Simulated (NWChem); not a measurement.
## Correlation energy of bromotrifluoromethane (CBrF3)

SMILES: FC(F)(F)Br
```xyz
5

F      1.2957    -0.5533     1.0725
C      0.8140     0.0419     0.0000
F      1.2957    -0.5533    -1.0725
F      1.2001     1.3019     0.0000
Br    -1.1145    -0.0574     0.0000
```
Charge 0, spin multiplicity 1.

The numbers come from NWChem runs, not from measurements. Structure: optimised with PBE0/def2-SVP, a minimum by its harmonic frequencies.

Basis set: def2-SVP. Each correlation energy counts from its own Hartree-Fock reference.

The Hamiltonian is non-relativistic. The correlated methods keep 13 core orbitals frozen. Coupled-cluster values serve here as a point of comparison, not as the truth.

Task: For the correlation energy, CCSD gives -920.0 mHa and MP2 gives -911.0 mHa. What do CCSD+T(CCSD), CCSD(T), SCS-MP2 give?

Result: CCSD+T(CCSD): -941.5 mHa; CCSD(T): -939.5 mHa; SCS-MP2: -863.7 mHa.
